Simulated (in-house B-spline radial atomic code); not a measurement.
# I⁸⁺: density, ELF and screening along the radius

Aim: the shell structure of I⁸⁺ in the radial density, the electron localisation function and the screened nuclear charge, under several settings.

Program: in-house B-spline radial atomic code version 1. Level of theory: several methods, spin-polarised, as named in each step; spherical all-electron atom at the radial basis limit. These are calculated values, not measurements, unless marked.

## (1) The system

```
element       : iodine (Z = 53)
charge        : +8
electrons     : 45
configuration : [Ar] 3d10 4s2 4p5 4d9 5d1
nucleus       : point (non-relativistic runs) or finite (X2C runs)
```

The outer shells:

[Ar] 3d10 4s2 4p5 4d9 5d1
```
[Ar] core
3d [↑↓][↑↓][↑↓][↑↓][↑↓]
4s [↑↓]
4p [↑↓][↑↓][↑ ]
4d [↑↓][↑↓][↑↓][↑↓][↑ ]
5d [↑ ][  ][  ][  ][  ]
```

Where spins are not typed, each open shell is filled with up spins first.

## (2) Hartree-Fock, non-rel., [Ar] 3d10 4s2 4p5 4d9 5d1

Settings of the run:

```ini
Z = 53
electrons = 45.0
configuration = [Ar] 3d10 4s2 4p5 4d9 5d1
hamiltonian = nr
method = hf
spin_polarised = True
```

The run is started by

```
$ python run_scf.py task.json out
```

task.json lists these runs, among others, and the program works through them in turn.

From the run's result record (rounded, not every field):

```text
{
  "status": "converged",
  "scf [iteration, energy, orbital gradient]": [
    [1, -6866.87656115, 1.26],
    [2, -6890.00018337, 0.54],
    [3, -6894.45378855, 0.169],
    [4, -6894.88945983, 0.0562],
    [5, -6894.92868384, 0.019],
    [6, -6894.93559422, 0.00217],
    [7, -6894.93564984, 0.000163],
    [8, -6894.93565007, 2.43e-05],
    [9, -6894.93565007, 2.05e-06],
    [10, -6894.93565007, 7.68e-08]
  ],
  "energy [hartree]": {"total": -6894.93565007, "kinetic": 6894.93565407, "nuclear": -16156.3733283, "coulomb": 2534.54416522, "exact_exchange": -168.04214104},
  "orbitals [hartree, bohr; first row names the columns]": [
    ["name", "occ", "eps", "<r>", "<r^2>", "<1/r>", "r_max", "density_at_nucleus", "spin_orbit_zeta"],
    ["1s up", 1.0, -1182.2773, 0.028678, 0.0011, 52.471, 0.019, 46440.0, "-"],
    ["1s down", 1.0, -1182.2497, 0.028677, 0.0010999, 52.472, 0.019, 46441.0, "-"],
    ["2s up", 1.0, -185.95872, 0.1233, 0.017858, 12.066, 0.10478, 4897.9, "-"],
    ["2s down", 1.0, -185.90508, 0.12329, 0.017853, 12.067, 0.10477, 4898.9, "-"],
    ["2p up", 3.0, -174.68807, 0.1052, 0.013454, 12.046, 0.08206, "-", 6.6193],
    ["2p down", 3.0, -174.62271, 0.1052, 0.013454, 12.046, 0.082063, "-", 6.6191],
    ["3s up", 1.0, -42.840134, 0.32591, 0.12119, 4.4247, 0.29762, 973.44, "-"],
    ["3s down", 1.0, -42.788409, 0.32573, 0.121, 4.425, 0.29768, 972.94, "-"],
    ["3p up", 3.0, -38.037928, 0.31673, 0.11613, 4.3416, 0.28468, "-", 1.2492],
    ["3p down", 3.0, -37.967975, 0.31705, 0.11635, 4.3358, 0.28493, "-", 1.2449],
    ["3d up", 5.0, -29.226266, 0.28739, 0.09741, 4.2012, 0.23211, "-", 0.17286],
    ["3d down", 5.0, -29.158985, 0.28781, 0.09772, 4.1961, 0.23238, "-", 0.17233],
    ["4s up", 1.0, -11.926186, 0.75544, 0.64128, 1.8165, 0.70141, 206.04, "-"],
    ["4s down", 1.0, -11.530757, 0.75779, 0.64555, 1.8093, 0.70154, 203.89, "-"],
    ["4p up", 3.0, -10.135929, 0.78303, 0.69351, 1.7267, 0.71853, "-", 0.2464],
    ["4p down", 2.0, -9.8628816, 0.78557, 0.69875, 1.7241, 0.71923, "-", 0.2466],
    ["4d up", 5.0, -6.9873945, 0.85355, 0.83707, 1.5299, 0.75508, "-", 0.027658],
    ["4d down", 4.0, -6.769851, 0.86069, 0.85243, 1.5209, 0.75825, "-", 0.027489],
    ["5d up", 1.0, -2.9311156, 2.0573, 4.7114, 0.6264, 1.9445, "-", 0.0052014]
  ],
  "sum_r [bohr^k]": {"-1": 304.8372, "1": 21.56543, "2": 19.10524},
  "density_at_nucleus [bohr^-3]": 105033.7,
  "spin_density_at_nucleus [bohr^-3]": 0.34578,
  "mass_velocity [hartree]": -645.6414,
  "darwin [hartree]": 465.6453,
  "specific_mass_shift [hartree m_e]": -2179.279,
  "radius_at_0.001 [bohr]": 3.184,
  "radius_enclosing_fraction [bohr]": {"0.5": 0.329, "0.9": 1.024, "0.99": 2.143},
  "slater [hartree]": {
    "F0(4p up,4p up)": 1.1466,
    "F2(4p up,4p up)": 0.6086,
    "F0(4p up,4p down)": 1.1448,
    "F2(4p up,4p down)": 0.60694,
    "F0(4p up,4d up)": 1.0969,
    "F2(4p up,4d up)": 0.57046,
    "G1(4p up,4d up)": 0.7246,
    "G3(4p up,4d up)": 0.45498,
    "F0(4p up,4d down)": 1.092,
    "F2(4p up,4d down)": 0.56647,
    "F0(4p up,5d up)": 0.5507,
    "F2(4p up,5d up)": 0.13767,
    "G1(4p up,5d up)": 0.043861,
    "G3(4p up,5d up)": 0.037798,
    "F0(4p down,4p down)": 1.143,
    "F2(4p down,4p down)": 0.6053,
    "F0(4p down,4d up)": 1.0953,
    "F2(4p down,4d up)": 0.5692,
    "F0(4p down,4d down)": 1.0904,
    "F2(4p down,4d down)": 0.56524,
    "G1(4p down,4d down)": 0.71834,
    "G3(4p down,4d down)": 0.45019,
    "F0(4p down,5d up)": 0.55049,
    "F2(4p down,5d up)": 0.13804,
    "F0(4d up,4d up)": 1.0539,
    "F2(4d up,4d up)": 0.54438,
    "F4(4d up,4d up)": 0.36539,
    "F0(4d up,4d down)": 1.0495,
    "F2(4d up,4d down)": 0.54125,
    "F4(4d up,4d down)": 0.36298,
    "F0(4d up,5d up)": 0.54484,
    "F2(4d up,5d up)": 0.14847,
    "F4(4d up,5d up)": 0.07044,
    "G0(4d up,5d up)": 0.034901,
    "G2(4d up,5d up)": 0.044238,
    "G4(4d up,5d up)": 0.037302,
    "F0(4d down,4d down)": 1.0453,
    "F2(4d down,4d down)": 0.5382,
    "F4(4d down,4d down)": 0.36066,
    "F0(4d down,5d up)": 0.54425,
    "F2(4d down,5d up)": 0.14954,
    "F4(4d down,5d up)": 0.071239,
    "F0(5d up,5d up)": 0.43615,
    "F2(5d up,5d up)": 0.23939,
    "F4(5d up,5d up)": 0.16576
  }
}
```

Run time: 0.34 s. Hardware: 1 thread, shared host.

radius_at_0.001 is where the density falls to 0.001 electrons per bohr³.

The record's radial tables, every 2nd point:

| r (bohr) | 4πr²n (1/bohr) | ELF | screened charge r·V (e) | reduced gradient s | 4πr²(n↑−n↓) |
| --- | --- | --- | --- | --- | --- |
| 0.00467 | 17.56 | 0.9989 | 51.59 | 0.4268 | 0.0002763 |
| 0.00711 | 31.46 | 0.9978 | 50.89 | 0.4632 | 0.001135 |
| 0.0108 | 49.32 | 0.9936 | 49.87 | 0.5213 | 0.004673 |
| 0.0164 | 64.01 | 0.9696 | 48.44 | 0.6107 | 0.01799 |
| 0.0250 | 65.36 | 0.7838 | 46.47 | 0.7090 | 0.06058 |
| 0.0381 | 58.62 | 0.3468 | 43.83 | 0.5940 | 0.1591 |
| 0.0579 | 69.98 | 0.4734 | 40.34 | 0.2869 | 0.2792 |
| 0.0881 | 87.46 | 0.7434 | 35.93 | 0.3762 | 0.2873 |
| 0.134 | 69.83 | 0.4426 | 30.83 | 0.4942 | 0.4304 |
| 0.204 | 68.66 | 0.4989 | 25.15 | 0.2253 | 1.026 |
| 0.310 | 62.61 | 0.7518 | 19.59 | 0.4850 | 0.2958 |
| 0.471 | 24.75 | 0.1876 | 15.05 | 0.5644 | 0.8982 |
| 0.717 | 26.56 | 0.7332 | 11.08 | 0.3032 | 3.500 |
| 1.09 | 11.53 | 0.5876 | 8.838 | 0.9476 | 1.381 |
| 1.66 | 1.516 | 0.03038 | 8.214 | 1.697 | 0.6634 |
| 2.52 | 0.4521 | 0.07055 | 8.030 | 2.086 | 0.4431 |
| 3.84 | 0.02444 | 0.003349 | 8.001 | 10.37 | 0.02443 |
| 5.84 | 0.00004 | 0.00000 | 8.000 | 134.9 | 0.00004 |

## (3) PBE, non-rel., [Kr] 4d8 5d1

Settings of the run:

```ini
Z = 53
electrons = 45.0
configuration = [Kr] 4d8 5d1
hamiltonian = nr
method = pbe,pbe
spin_polarised = True
```

Results of the run:

```text
{
  "status": "converged",
  "iterations": 9,
  "energy [hartree]": {"total": -6899.69181654, "kinetic": 6897.42677957, "nuclear": -16164.9674965, "coulomb": 2539.33577906, "xc": -171.486878652},
  "orbitals [hartree, bohr; first row names the columns]": [
    ["name", "occ", "eps", "<r>"],
    ["1s up", 1.0, -1167.9678, 0.028681],
    ["1s down", 1.0, -1167.9676, 0.028681],
    ["2s up", 1.0, -180.15482, 0.12346],
    ["2s down", 1.0, -180.12185, 0.12346],
    ["2p up", 3.0, -169.59545, 0.10514],
    ["2p down", 3.0, -169.5709, 0.10513],
    ["3s up", 1.0, -40.124285, 0.32763],
    ["3s down", 1.0, -40.109002, 0.32754],
    ["3p up", 3.0, -35.688719, 0.31797],
    ["3p down", 3.0, -35.671352, 0.31788],
    ["3d up", 5.0, -27.455044, 0.28843],
    ["3d down", 5.0, -27.427964, 0.28838],
    ["4s up", 1.0, -10.762701, 0.75616],
    ["4s down", 1.0, -10.669033, 0.75624],
    ["4p up", 3.0, -9.1819833, 0.78412],
    ["4p down", 3.0, -9.0887055, 0.78434],
    ["4d up", 5.0, -6.4519351, 0.85682],
    ["4d down", 3.0, -6.3599325, 0.85759],
    ["5d up", 1.0, -2.8158982, 2.003]
  ],
  "sum_r [bohr^k]": {"-1": 304.9994, "1": 21.45952, "2": 18.78913}
}
```

Run time: 0.16 s. Hardware: 1 thread, shared host.

Fields along the radius, from the same record (one point in 4):

| r (bohr) | 4πr²n (1/bohr) | ELF | screened charge r·V (e) | reduced gradient s | 4πr²(n↑−n↓) |
| --- | --- | --- | --- | --- | --- |
| 0.00464 | 17.39 | 0.9989 | 51.60 | 0.4267 | -0.0001594 |
| 0.0107 | 48.90 | 0.9936 | 49.89 | 0.5199 | -0.0004449 |
| 0.0247 | 65.57 | 0.7935 | 46.53 | 0.7058 | 0.00003 |
| 0.0571 | 69.44 | 0.4620 | 40.47 | 0.2919 | 0.04709 |
| 0.132 | 70.43 | 0.4567 | 31.02 | 0.4991 | 0.7162 |
| 0.304 | 64.35 | 0.7565 | 19.80 | 0.4650 | 0.1427 |
| 0.702 | 26.88 | 0.7355 | 11.21 | 0.2863 | 3.050 |
| 1.62 | 1.682 | 0.03854 | 8.220 | 1.699 | 0.7828 |
| 3.74 | 0.02733 | 0.003747 | 8.001 | 9.859 | 0.02733 |

## (4) r2SCAN, non-rel., [Kr] 4d8 4f1

Settings of the run:

```ini
Z = 53
electrons = 45.0
configuration = [Kr] 4d8 4f1
hamiltonian = nr
method = r2scan
spin_polarised = True
```

Results of the run:

```text
{
  "status": "converged",
  "iterations": 8,
  "energy [hartree]": {"total": -6900.73978673, "kinetic": 6898.47512994, "nuclear": -16179.1103548, "coulomb": 2552.39067015, "xc": -172.495231991},
  "orbitals [hartree, bohr; first row names the columns]": [
    ["name", "occ", "eps", "<r>"],
    ["1s up", 1.0, -1169.7039, 0.028686],
    ["1s down", 1.0, -1169.7041, 0.028686],
    ["2s up", 1.0, -180.78692, 0.12342],
    ["2s down", 1.0, -180.74396, 0.12341],
    ["2p up", 3.0, -170.04407, 0.10516],
    ["2p down", 3.0, -170.01323, 0.10515],
    ["3s up", 1.0, -40.208956, 0.32687],
    ["3s down", 1.0, -40.190958, 0.32675],
    ["3p up", 3.0, -35.683733, 0.31751],
    ["3p down", 3.0, -35.660947, 0.31738],
    ["3d up", 5.0, -27.319138, 0.28836],
    ["3d down", 5.0, -27.281693, 0.28828],
    ["4s up", 1.0, -10.649168, 0.75971],
    ["4s down", 1.0, -10.502405, 0.76007],
    ["4p up", 3.0, -9.0284569, 0.78885],
    ["4p down", 3.0, -8.8811353, 0.78941],
    ["4d up", 5.0, -6.2390512, 0.86503],
    ["4d down", 3.0, -6.0914329, 0.86654],
    ["4f up", 1.0, -3.1461334, 1.131]
  ],
  "sum_r [bohr^k]": {"-1": 305.2662, "1": 20.68685, "2": 16.02175}
}
```

Run time: 0.26 s. Hardware: 1 thread, shared host.

Meta-GGA runs start from a PBE run whose iterations are not counted.

The record's radial tables, every 4th point:

| r (bohr) | 4πr²n (1/bohr) | ELF | screened charge r·V (e) | reduced gradient s | 4πr²(n↑−n↓) |
| --- | --- | --- | --- | --- | --- |
| 0.00401 | 13.88 | 0.9991 | 51.79 | 0.4174 | -0.0001468 |
| 0.00882 | 40.45 | 0.9963 | 50.40 | 0.4898 | -0.0004289 |
| 0.0194 | 66.51 | 0.9335 | 47.72 | 0.6534 | -0.0006488 |
| 0.0426 | 59.23 | 0.3158 | 42.98 | 0.4952 | 0.009207 |
| 0.0938 | 86.92 | 0.7379 | 35.17 | 0.4093 | 0.2658 |
| 0.206 | 68.87 | 0.5122 | 24.93 | 0.2214 | 0.8517 |
| 0.453 | 26.63 | 0.2124 | 15.25 | 0.6351 | 0.9518 |
| 0.997 | 16.57 | 0.7029 | 8.825 | 0.7265 | 2.930 |
| 2.19 | 0.1688 | 0.003480 | 8.005 | 5.184 | 0.1160 |

## (5) The runs side by side

| run | total energy (hartree) | highest level (eV) | radius holding 50 / 90 / 99 % (bohr) | radius at n = 0.001 (bohr) | ELF minima on the full grid (bohr) |
| --- | --- | --- | --- | --- | --- |
| Hartree-Fock, non-rel., [Ar] 3d10 4s2 4p5 4d9 5d1 | -6894.9357 | -79.760 | 0.329 / 1.02 / 2.14 | 3.18 | 0.047, 0.17, 0.47, 1.7 |
| PBE, non-rel., [Kr] 4d8 5d1 | -6899.6918 | -76.624 | 0.329 / 1.02 / 2.10 | 3.14 | 0.046, 0.16, 0.46, 1.6 |
| r2SCAN, non-rel., [Kr] 4d8 4f1 | -6900.7398 | -85.611 | 0.329 / 1.00 / 1.59 | 2.42 | 0.043, 0.17, 0.45 |

In the first run ELF has 4 minima on the grid, which mark the borders between shells. On the record's full grid the screened charge (r times the electrostatic potential) falls from 52.9 near the nucleus to 8.00 at 7.2 bohr; far out it tends to the net charge, 8. The radius that holds 99 % of the electrons runs from 1.59 bohr (r2SCAN, non-rel., [Kr] 4d8 4f1) to 2.14 bohr (Hartree-Fock, non-rel., [Ar] 3d10 4s2 4p5 4d9 5d1). The grid is coarse (about 23 % a step), so the places of minima are rough.
